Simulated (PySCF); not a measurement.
# C₆H₇NS+ (doublet): open-shell or spin-flip excitations

Aim: compute the open-shell or spin-flip excitations of C₆H₇NS+ (doublet) (`[NH2+]c1cccc(S)c1`).

Computed with PySCF 2.14.0 and routines of our own; the level stands in each step. Atoms count from 0.

### Step 1. The starting structure

15 atoms, charge 1, multiplicity 2; geometry from: GFN2-xTB.

### Step 2. Open-shell or spin-flip excitations: unrestricted TDA CAM-B3LYP/def2-SVP

Job settings and geometry (Å):

```
{"job": {"kind": "uabs", "xc": "CAM-B3LYP", "basis": "def2-SVP", "nstates": 10, "tda": true}, "charge": 1, "multiplicity": 2}
N     -2.453324     0.490260     0.171864
C     -1.162987     0.147906     0.066652
C     -0.809171    -1.203474    -0.213122
C      0.515061    -1.570353    -0.331744
C      1.520252    -0.628547    -0.177029
C      1.182344     0.714651     0.106359
S      2.427264     1.926994     0.312170
C     -0.141589     1.094788     0.224943
H     -3.183443    -0.194837     0.054917
H     -2.721102     1.442503     0.366594
H     -1.592354    -1.936741    -0.332672
H      0.772793    -2.595418    -0.547328
H      2.554630    -0.922035    -0.272627
H      3.478179     1.119447     0.111330
H     -0.390968     2.122846     0.437781
```

With the program's defaults for keys left out, this is: unrestricted TDA CAM-B3LYP/def2-SVP, vertical, gas phase, core orbitals frozen in the response.

The run is started by

```bash
OMP_NUM_THREADS=1 python excited_run.py task.json out
```

The driver reads the jobs from task.json and runs them one after another.

Log:

```text
coarse grid: 13544 points
cycle   1  E = -684.9031070078  dE =  1.897e+00  |g| = 2.373e-01  |ddm| = 3.550e+00
cycle   2  E = -684.9246295415  dE = -2.152e-02  |g| = 2.036e-01  |ddm| = 8.244e-01
cycle   3  E = -684.9461460547  dE = -2.152e-02  |g| = 4.370e-02  |ddm| = 2.951e-01
cycle   4  E = -684.9474312502  dE = -1.285e-03  |g| = 2.034e-02  |ddm| = 7.757e-02
cycle   5  E = -684.9477545079  dE = -3.233e-04  |g| = 9.463e-03  |ddm| = 3.363e-02
cycle   6  E = -684.9478966392  dE = -1.421e-04  |g| = 5.151e-03  |ddm| = 1.909e-02
cycle   7  E = -684.9479730166  dE = -7.638e-05  |g| = 2.920e-03  |ddm| = 1.721e-02
cycle   8  E = -684.9479989116  dE = -2.590e-05  |g| = 1.449e-03  |ddm| = 1.095e-02
cycle   9  E = -684.9480075498  dE = -8.638e-06  |g| = 8.201e-04  |ddm| = 6.444e-03
final grid: 127592 points
cycle  10  E = -685.0379746066  dE = -3.337e-05  |g| = 2.278e-03  |ddm| = 2.442e-02
cycle  11  E = -685.0379770852  dE = -2.479e-06  |g| = 2.483e-03  |ddm| = 6.401e-03
cycle  12  E = -685.0379804210  dE = -3.336e-06  |g| = 4.729e-04  |ddm| = 2.661e-03
cycle  13  E = -685.0379816541  dE = -1.233e-06  |g| = 5.720e-04  |ddm| = 2.166e-03
cycle  14  E = -685.0379827887  dE = -1.135e-06  |g| = 3.761e-04  |ddm| = 2.199e-03
cycle  15  E = -685.0379839918  dE = -1.203e-06  |g| = 2.609e-04  |ddm| = 3.296e-03
cycle  16  E = -685.0379847866  dE = -7.948e-07  |g| = 1.104e-04  |ddm| = 4.145e-03
cycle  17  E = -685.0379848638  dE = -7.720e-08  |g| = 7.236e-05  |ddm| = 9.384e-04
cycle  18  E = -685.0379849016  dE = -3.777e-08  |g| = 3.135e-05  |ddm| = 8.233e-04
cycle  19  E = -685.0379849066  dE = -4.979e-09  |g| = 1.899e-05  |ddm| = 2.543e-04
cycle  20  E = -685.0379849076  dE = -1.069e-09  |g| = 9.674e-06  |ddm| = 1.191e-04
cycle  21  E = -685.0379849078  dE = -1.669e-10  |g| = 6.465e-06  |ddm| = 5.443e-05
converged SCF energy = -685.0379849078

Static polarisability (au): isotropic 106.752, principal 36.329 87.049 196.878

<S^2> of the reference = 0.7844 (exact 0.7500)

Excitations
state   eV       nm        f      <S^2>   main configurations
  1   1.0784   1149.7   0.02860   0.853   Hb->Lb 0.90
  2   2.8135    440.7   0.07682   0.848   H-1b->Lb 0.84
  3   4.0161    308.7   0.00040   0.825   H-2b->Lb 0.88, H-4b->Lb 0.09
  4   4.1570    298.3   0.01253   1.127   H-3b->Lb 0.59, H-1a->L+1a 0.12, Ha->La 0.09
  5   4.3400    285.7   0.01522   2.348   Hb->L+1b 0.28, Ha->La 0.18, H-3b->Lb 0.14, Ha->L+1a 0.10
  6   4.9327    251.4   0.00001   0.813   H-4b->Lb 0.58, H-5b->Lb 0.36
  7   4.9489    250.5   0.02810   2.368   Ha->L+1a 0.36, Ha->La 0.20, Hb->L+2b 0.19, H-1a->La 0.14
  8   5.1869    239.0   0.05026   1.036   H-1a->La 0.27, H-1a->L+1a 0.26, Hb->L+2b 0.20, Ha->L+1a 0.09
  9   5.2698    235.3   0.00105   0.840   H-5b->Lb 0.56, H-4b->Lb 0.29
 10   5.4743    226.5   0.10670   0.987   Hb->L+1b 0.30, Ha->La 0.21, H-1a->L+1a 0.13, H-1a->La 0.10
```

Wall time 72 s (1 thread of Arm Neoverse V1, shared host); peak memory 0.63 GiB.

Key values:

```tsv
quantity	value
⟨S²⟩	0.784
```

Löwdin spin populations:

N0 0.25; C1 0.05; C2 0.34; C3 -0.13; C4 0.39; C5 -0.01; S6 0.10; C7 0.02; H8 0.00; H9 0.00; H10 0.00; H11 0.00; H12 0.00; H13 0.00; H14 0.00

### Step 3. Open-shell or spin-flip excitations: unrestricted TDA CAM-B3LYP/def2-SVP in tetrahydrofuran

Settings changed since step 2:

```diff
@@ -1,2 +1,2 @@
-{"job": {"kind": "uabs", "xc": "CAM-B3LYP", "basis": "def2-SVP", "nstates": 10, "tda": true}, "charge": 1, "multiplicity": 2}
+{"job": {"kind": "uabs", "xc": "CAM-B3LYP", "basis": "def2-SVP", "nstates": 10, "tda": true, "solvent": "tetrahydrofuran", "pol": false}, "charge": 1, "multiplicity": 2}
 N     -2.453324     0.490260     0.171864
```

Method: unrestricted TDA CAM-B3LYP/def2-SVP, vertical, IEF-PCM tetrahydrofuran (non-equilibrium linear response), core orbitals frozen in the response.

Log:

```text
coarse grid: 13544 points
cycle   1  E = -684.9883336674  dE =  1.812e+00  |g| = 2.221e-01  |ddm| = 3.560e+00
cycle   2  E = -685.0110157479  dE = -2.268e-02  |g| = 1.679e-01  |ddm| = 6.284e-01
cycle   3  E = -685.0246829905  dE = -1.367e-02  |g| = 3.721e-02  |ddm| = 2.060e-01
cycle   4  E = -685.0257734976  dE = -1.091e-03  |g| = 1.427e-02  |ddm| = 6.782e-02
cycle   5  E = -685.0259933033  dE = -2.198e-04  |g| = 7.449e-03  |ddm| = 2.340e-02
cycle   6  E = -685.0261224937  dE = -1.292e-04  |g| = 4.565e-03  |ddm| = 1.928e-02
cycle   7  E = -685.0261913074  dE = -6.881e-05  |g| = 2.265e-03  |ddm| = 1.824e-02
cycle   8  E = -685.0262087027  dE = -1.740e-05  |g| = 1.433e-03  |ddm| = 8.931e-03
cycle   9  E = -685.0262167236  dE = -8.021e-06  |g| = 7.391e-04  |ddm| = 6.692e-03
final grid: 127592 points
cycle  10  E = -685.1160891271  dE = -3.204e-05  |g| = 2.395e-03  |ddm| = 2.478e-02
cycle  11  E = -685.1160908990  dE = -1.772e-06  |g| = 2.089e-03  |ddm| = 4.980e-03
cycle  12  E = -685.1160932015  dE = -2.303e-06  |g| = 4.339e-04  |ddm| = 2.123e-03
cycle  13  E = -685.1160935985  dE = -3.970e-07  |g| = 2.814e-04  |ddm| = 9.532e-04
cycle  14  E = -685.1160940362  dE = -4.377e-07  |g| = 2.247e-04  |ddm| = 1.322e-03
cycle  15  E = -685.1160944919  dE = -4.557e-07  |g| = 1.539e-04  |ddm| = 1.972e-03
cycle  16  E = -685.1160947153  dE = -2.234e-07  |g| = 8.010e-05  |ddm| = 1.801e-03
cycle  17  E = -685.1160947563  dE = -4.099e-08  |g| = 4.795e-05  |ddm| = 6.803e-04
cycle  18  E = -685.1160947719  dE = -1.557e-08  |g| = 1.910e-05  |ddm| = 5.116e-04
cycle  19  E = -685.1160947738  dE = -1.899e-09  |g| = 1.164e-05  |ddm| = 1.906e-04
cycle  20  E = -685.1160947740  dE = -2.349e-10  |g| = 5.277e-06  |ddm| = 2.849e-05
converged SCF energy = -685.1160947740

<S^2> of the reference = 0.7934 (exact 0.7500)

Excitations
state   eV       nm        f      <S^2>   main configurations
  1   1.2417    998.5   0.02344   0.839   Hb->Lb 0.91
  2   2.9696    417.5   0.09183   0.848   H-1b->Lb 0.85
  3   4.2117    294.4   0.01868   1.601   H-3b->Lb 0.37, Ha->La 0.26, Hb->L+1b 0.17, H-1a->L+1a 0.11
  4   4.2512    291.6   0.00012   0.821   H-2b->Lb 0.78, H-4b->Lb 0.17
  5   4.4074    281.3   0.01931   1.777   H-3b->Lb 0.40, Hb->L+1b 0.15, Ha->La 0.10, Ha->L+1a 0.08
  6   5.0223    246.9   0.00019   0.832   H-5b->Lb 0.48, H-4b->Lb 0.45
  7   5.0276    246.6   0.01161   2.042   Ha->L+1a 0.51, H-1a->La 0.21, Ha->La 0.12
  8   5.2195    237.5   0.09859   1.346   H-1a->La 0.24, H-1a->L+1a 0.23, Ha->La 0.20, Hb->L+2b 0.20
  9   5.4442    227.7   0.00076   0.844   H-5b->Lb 0.42, H-4b->Lb 0.33, H-2b->Lb 0.16
 10   5.5499    223.4   0.12474   1.070   H-1a->L+1a 0.25, Hb->L+1b 0.20, Ha->La 0.12, H-1a->La 0.12
```

Wall time 56 s (1 thread of Arm Neoverse V1, shared host); peak memory 0.72 GiB.

Key values:

```tsv
quantity	value
⟨S²⟩	0.793
```

### Step 4. Open-shell or spin-flip excitations: unrestricted TDA wB97X/def2-SVP in toluene

Settings changed since step 3:

```diff
@@ -1,2 +1,2 @@
-{"job": {"kind": "uabs", "xc": "CAM-B3LYP", "basis": "def2-SVP", "nstates": 10, "tda": true, "solvent": "tetrahydrofuran", "pol": false}, "charge": 1, "multiplicity": 2}
+{"job": {"kind": "uabs", "xc": "wB97X", "basis": "def2-SVP", "nstates": 4, "tda": true, "solvent": "toluene"}, "charge": 1, "multiplicity": 2}
 N     -2.453324     0.490260     0.171864
```

With the program's defaults for keys left out, this is: unrestricted TDA wB97X/def2-SVP, vertical, IEF-PCM toluene (non-equilibrium linear response), core orbitals frozen in the response.

Log:

```text
coarse grid: 13544 points
cycle   1  E = -685.0204451352  dE =  2.048e+00  |g| = 2.774e-01  |ddm| = 3.402e+00
cycle   2  E = -685.0651102795  dE = -4.467e-02  |g| = 1.742e-01  |ddm| = 7.247e-01
cycle   3  E = -685.0805751883  dE = -1.546e-02  |g| = 4.093e-02  |ddm| = 2.484e-01
cycle   4  E = -685.0821629740  dE = -1.588e-03  |g| = 1.594e-02  |ddm| = 9.480e-02
cycle   5  E = -685.0825220012  dE = -3.590e-04  |g| = 9.405e-03  |ddm| = 2.866e-02
cycle   6  E = -685.0827395024  dE = -2.175e-04  |g| = 5.644e-03  |ddm| = 2.217e-02
cycle   7  E = -685.0828693940  dE = -1.299e-04  |g| = 2.929e-03  |ddm| = 2.274e-02
cycle   8  E = -685.0829031723  dE = -3.378e-05  |g| = 1.724e-03  |ddm| = 1.224e-02
cycle   9  E = -685.0829142300  dE = -1.106e-05  |g| = 8.226e-04  |ddm| = 7.353e-03
cycle  10  E = -685.0829178903  dE = -3.660e-06  |g| = 3.487e-04  |ddm| = 5.187e-03
final grid: 127592 points
cycle  11  E = -685.1620341250  dE = -7.967e-05  |g| = 3.417e-03  |ddm| = 2.490e-02
cycle  12  E = -685.1620424625  dE = -8.337e-06  |g| = 2.824e-03  |ddm| = 6.094e-03
cycle  13  E = -685.1620473773  dE = -4.915e-06  |g| = 1.072e-03  |ddm| = 2.617e-03
cycle  14  E = -685.1620509243  dE = -3.547e-06  |g| = 5.398e-04  |ddm| = 3.217e-03
cycle  15  E = -685.1620523437  dE = -1.419e-06  |g| = 2.729e-04  |ddm| = 2.519e-03
cycle  16  E = -685.1620526786  dE = -3.349e-07  |g| = 1.277e-04  |ddm| = 1.345e-03
cycle  17  E = -685.1620527425  dE = -6.391e-08  |g| = 6.052e-05  |ddm| = 5.869e-04
cycle  18  E = -685.1620527599  dE = -1.736e-08  |g| = 3.460e-05  |ddm| = 3.197e-04
cycle  19  E = -685.1620527636  dE = -3.760e-09  |g| = 1.768e-05  |ddm| = 1.280e-04
cycle  20  E = -685.1620527650  dE = -1.361e-09  |g| = 1.241e-05  |ddm| = 6.643e-05
cycle  21  E = -685.1620527659  dE = -9.647e-10  |g| = 9.817e-06  |ddm| = 5.846e-05
converged SCF energy = -685.1620527659

Static polarisability (au): isotropic 116.982, principal 40.361 100.882 209.702

<S^2> of the reference = 0.7997 (exact 0.7500)

Excitations
state   eV       nm        f      <S^2>   main configurations
  1   1.2891    961.8   0.02484   0.863   Hb->Lb 0.87, H-1b->Lb 0.09
  2   3.0177    410.9   0.10765   0.883   H-1b->Lb 0.80
  3   4.3399    285.7   0.00012   0.837   H-2b->Lb 0.70, H-4b->Lb 0.24
  4   4.3555    284.7   0.02075   1.745   H-3b->Lb 0.30, Ha->La 0.28, Hb->L+1b 0.18, H-1a->L+1a 0.11
```

It took 67 s on 1 thread of Arm Neoverse V1, shared host; peak memory 0.73 GiB.

From this job:

```tsv
quantity	value
⟨S²⟩	0.800
```

### Step 5. Open-shell or spin-flip excitations: unrestricted TDDFT CAM-B3LYP/def2-SVP

Settings changed since step 4:

```diff
@@ -1,2 +1,2 @@
-{"job": {"kind": "uabs", "xc": "wB97X", "basis": "def2-SVP", "nstates": 4, "tda": true, "solvent": "toluene"}, "charge": 1, "multiplicity": 2}
+{"job": {"kind": "uabs", "xc": "CAM-B3LYP", "basis": "def2-SVP", "nstates": 15, "tda": false}, "charge": 1, "multiplicity": 2}
 N     -2.453324     0.490260     0.171864
```

Method: unrestricted TDDFT CAM-B3LYP/def2-SVP, vertical, gas phase, core orbitals frozen in the response.

Log:

```text
coarse grid: 13544 points
cycle   1  E = -684.9031070078  dE =  1.897e+00  |g| = 2.373e-01  |ddm| = 3.550e+00
cycle   2  E = -684.9246295415  dE = -2.152e-02  |g| = 2.036e-01  |ddm| = 8.244e-01
cycle   3  E = -684.9461460547  dE = -2.152e-02  |g| = 4.370e-02  |ddm| = 2.951e-01
cycle   4  E = -684.9474312502  dE = -1.285e-03  |g| = 2.034e-02  |ddm| = 7.757e-02
cycle   5  E = -684.9477545079  dE = -3.233e-04  |g| = 9.463e-03  |ddm| = 3.363e-02
cycle   6  E = -684.9478966392  dE = -1.421e-04  |g| = 5.151e-03  |ddm| = 1.909e-02
cycle   7  E = -684.9479730166  dE = -7.638e-05  |g| = 2.920e-03  |ddm| = 1.721e-02
cycle   8  E = -684.9479989116  dE = -2.590e-05  |g| = 1.449e-03  |ddm| = 1.095e-02
cycle   9  E = -684.9480075498  dE = -8.638e-06  |g| = 8.201e-04  |ddm| = 6.444e-03
final grid: 127592 points
cycle  10  E = -685.0379746066  dE = -3.337e-05  |g| = 2.278e-03  |ddm| = 2.442e-02
cycle  11  E = -685.0379770852  dE = -2.479e-06  |g| = 2.483e-03  |ddm| = 6.401e-03
cycle  12  E = -685.0379804210  dE = -3.336e-06  |g| = 4.729e-04  |ddm| = 2.661e-03
cycle  13  E = -685.0379816541  dE = -1.233e-06  |g| = 5.720e-04  |ddm| = 2.166e-03
cycle  14  E = -685.0379827887  dE = -1.135e-06  |g| = 3.761e-04  |ddm| = 2.199e-03
cycle  15  E = -685.0379839918  dE = -1.203e-06  |g| = 2.609e-04  |ddm| = 3.296e-03
cycle  16  E = -685.0379847866  dE = -7.948e-07  |g| = 1.104e-04  |ddm| = 4.145e-03
cycle  17  E = -685.0379848638  dE = -7.720e-08  |g| = 7.236e-05  |ddm| = 9.384e-04
cycle  18  E = -685.0379849016  dE = -3.777e-08  |g| = 3.135e-05  |ddm| = 8.233e-04
cycle  19  E = -685.0379849066  dE = -4.979e-09  |g| = 1.899e-05  |ddm| = 2.543e-04
cycle  20  E = -685.0379849076  dE = -1.069e-09  |g| = 9.674e-06  |ddm| = 1.191e-04
cycle  21  E = -685.0379849078  dE = -1.669e-10  |g| = 6.465e-06  |ddm| = 5.443e-05
converged SCF energy = -685.0379849078

Static polarisability (au): isotropic 106.752, principal 36.329 87.049 196.878

<S^2> of the reference = 0.7844 (exact 0.7500)

Excitations
state   eV       nm        f      <S^2>   main configurations
  1   0.9060   1368.5   0.02182   0.869   Hb->Lb 0.92
  2   2.6625    465.7   0.06403   0.847   H-1b->Lb 0.87
  3   3.9799    311.5   0.00838   1.520   H-3b->Lb 0.41, Ha->La 0.15, Hb->L+1b 0.15, H-1a->L+1a 0.15
  4   3.9897    310.8   0.00031   0.829   H-2b->Lb 0.88, H-4b->Lb 0.08
  5   4.1472    299.0   0.01517   1.938   H-3b->Lb 0.35, Hb->L+1b 0.16, Ha->La 0.12, Ha->L+1a 0.08
  6   4.8661    254.8   0.03176   2.391   Ha->L+1a 0.30, Ha->La 0.24, Hb->L+2b 0.17, H-1a->La 0.16
  7   4.9077    252.6   0.00002   0.815   H-4b->Lb 0.58, H-5b->Lb 0.37
  8   5.1148    242.4   0.05385   0.975   H-1a->La 0.33, H-1a->L+1a 0.23, Hb->L+2b 0.13, Ha->La 0.12
  9   5.2496    236.2   0.00089   0.841   H-5b->Lb 0.55, H-4b->Lb 0.30
 10   5.3154    233.3   0.06422   1.005   Hb->L+1b 0.28, H-1a->L+1a 0.19, Ha->La 0.17, H-1a->La 0.09
 11   5.5832    222.1   0.00004   2.575   Hb->L+3b 0.53, Ha->L+2a 0.32
 12   5.6930    217.8   0.15287   1.296   H-6b->Lb 0.44, Hb->L+1b 0.16, H-1a->La 0.12
 13   6.0054    206.5   0.05462   1.040   Ha->L+1a 0.24, Hb->L+1b 0.18, Hb->L+2b 0.17, H-6b->Lb 0.13
 14   6.0622    204.5   0.00271   0.798   Ha->L+2a 0.52, Hb->L+3b 0.35
 15   6.0941    203.4   0.35833   1.471   Hb->L+2b 0.32, H-2a->La 0.16, Ha->La 0.14
```

Wall time 1.7 min (1 thread of Arm Neoverse V1, shared host); peak memory 0.66 GiB.

Key values:

```tsv
quantity	value
⟨S²⟩	0.784
```

### Step 6. Open-shell or spin-flip excitations: unrestricted TDA B97-D/def2-SVP in chloroform

Settings changed since step 5:

```diff
@@ -1,2 +1,2 @@
-{"job": {"kind": "uabs", "xc": "CAM-B3LYP", "basis": "def2-SVP", "nstates": 15, "tda": false}, "charge": 1, "multiplicity": 2}
+{"job": {"kind": "uabs", "xc": "B97-D", "basis": "def2-SVP", "nstates": 15, "tda": true, "solvent": "chloroform"}, "charge": 1, "multiplicity": 2}
 N     -2.453324     0.490260     0.171864
```

With the program's defaults for keys left out, this is: unrestricted TDA B97-D/def2-SVP, vertical, IEF-PCM chloroform (non-equilibrium linear response), core orbitals frozen in the response.

Log:

```text
coarse grid: 13544 points
cycle   1  E = -684.9557011397  dE =  1.225e+00  |g| = 2.323e-01  |ddm| = 3.655e+00
cycle   2  E = -684.9321868903  dE =  2.351e-02  |g| = 3.132e-01  |ddm| = 6.344e-01
cycle   3  E = -684.9773113722  dE = -4.512e-02  |g| = 1.049e-01  |ddm| = 5.278e-01
cycle   4  E = -684.9816833677  dE = -4.372e-03  |g| = 8.132e-02  |ddm| = 3.785e-01
cycle   5  E = -684.9859755558  dE = -4.292e-03  |g| = 2.379e-02  |ddm| = 1.719e-01
cycle   6  E = -684.9862413193  dE = -2.658e-04  |g| = 1.139e-02  |ddm| = 3.784e-02
cycle   7  E = -684.9863236723  dE = -8.235e-05  |g| = 3.594e-03  |ddm| = 1.601e-02
cycle   8  E = -684.9863322153  dE = -8.543e-06  |g| = 2.234e-03  |ddm| = 7.545e-03
final grid: 127592 points
cycle   9  E = -685.0624925821  dE =  2.619e-05  |g| = 1.233e-02  |ddm| = 5.322e-02
cycle  10  E = -685.0609289721  dE =  1.564e-03  |g| = 4.642e-02  |ddm| = 1.226e-01
cycle  11  E = -685.0625748545  dE = -1.646e-03  |g| = 8.307e-03  |ddm| = 1.019e-01
cycle  12  E = -685.0626139539  dE = -3.910e-05  |g| = 7.555e-04  |ddm| = 9.894e-03
cycle  13  E = -685.0626141724  dE = -2.185e-07  |g| = 6.512e-04  |ddm| = 1.543e-03
cycle  14  E = -685.0626144691  dE = -2.967e-07  |g| = 2.642e-04  |ddm| = 1.006e-03
cycle  15  E = -685.0626145346  dE = -6.545e-08  |g| = 1.285e-04  |ddm| = 7.266e-04
cycle  16  E = -685.0626145487  dE = -1.409e-08  |g| = 3.283e-05  |ddm| = 2.777e-04
cycle  17  E = -685.0626145491  dE = -4.695e-10  |g| = 2.672e-05  |ddm| = 8.098e-05
converged SCF energy = -685.0626145491

Static polarisability (au): isotropic 139.812, principal 43.490 115.081 260.867

<S^2> of the reference = 0.7608 (exact 0.7500)

Excitations
state   eV       nm        f      <S^2>   main configurations
  1   0.9802   1264.9   0.03465   0.780   Hb->Lb 0.94
  2   2.5203    491.9   0.08491   0.773   H-1b->Lb 0.90
  3   3.3129    374.2   0.00051   0.769   H-2b->Lb 1.00
  4   3.6831    336.6   0.01596   0.789   H-3b->Lb 0.75, H-1a->L+1a 0.09
  5   3.9536    313.6   0.00309   2.703   Hb->L+1b 0.49, H-1a->La 0.20, Ha->La 0.16
  6   4.1689    297.4   0.00005   0.767   H-4b->Lb 0.99
  7   4.4502    278.6   0.00150   2.051   Ha->L+1a 0.45, H-1a->La 0.26, Hb->L+2b 0.14, H-1a->L+1a 0.11
  8   4.4630    277.8   0.00068   0.778   H-5b->Lb 0.99
  9   4.4787    276.8   0.03557   1.419   Hb->L+2b 0.39, Ha->La 0.28, H-1a->L+1a 0.13, H-1a->La 0.08
 10   4.9550    250.2   0.17203   0.840   Ha->La 0.27, Ha->L+1a 0.27, H-3b->Lb 0.11, Hb->L+2b 0.10
 11   5.0867    243.7   0.06619   0.827   Hb->L+1b 0.28, H-1a->La 0.24, H-1a->L+1a 0.12, H-6b->Lb 0.11
 12   5.3350    232.4   0.03010   0.921   H-6b->Lb 0.58, H-2a->La 0.13, Ha->La 0.11
 13   5.4259    228.5   0.00002   2.362   Hb->L+3b 0.68, Ha->L+2a 0.28
 14   5.6335    220.1   0.02098   2.574   H-1b->L+1b 0.47, H-2a->La 0.27, H-2a->L+1a 0.13
 15   5.6827    218.2   0.00034   0.783   H-7b->Lb 0.82, Hb->L+3b 0.10, Ha->L+2a 0.08
```

It took 46 s on 1 thread of Arm Neoverse V1, shared host; peak memory 0.59 GiB.

In short:

```tsv
quantity	value
⟨S²⟩	0.761
```

### Step 7. Summary of results

| quantity | value |
| --- | --- |
| lowest and brightest state of nearly pure spin, of 10 (step 2, unrestricted TDA CAM-B3LYP/def2-SVP) | 1.08 eV; 2.81 eV, f = 0.077 |
| lowest and brightest state of nearly pure spin, of 10 (step 3, unrestricted TDA CAM-B3LYP/def2-SVP in tetrahydrofuran) | 1.24 eV; 2.97 eV, f = 0.092 |
| lowest and brightest state of nearly pure spin, of 4 (step 4, unrestricted TDA wB97X/def2-SVP in toluene) | 1.29 eV; 3.02 eV, f = 0.108 |
| lowest and brightest state of nearly pure spin, of 15 (step 5, unrestricted TDDFT CAM-B3LYP/def2-SVP) | 0.91 eV; 2.66 eV, f = 0.064 |
| lowest and brightest state of nearly pure spin, of 15 (step 6, unrestricted TDA B97-D/def2-SVP in chloroform) | 0.98 eV; 4.96 eV, f = 0.172 |

States whose ⟨S²⟩ lies well above the reference's are mixtures of spin states, an artefact of the unrestricted response, and are left out of the summary. The lowest state of nearly pure spin runs from 0.91 to 1.29 eV over the runs.
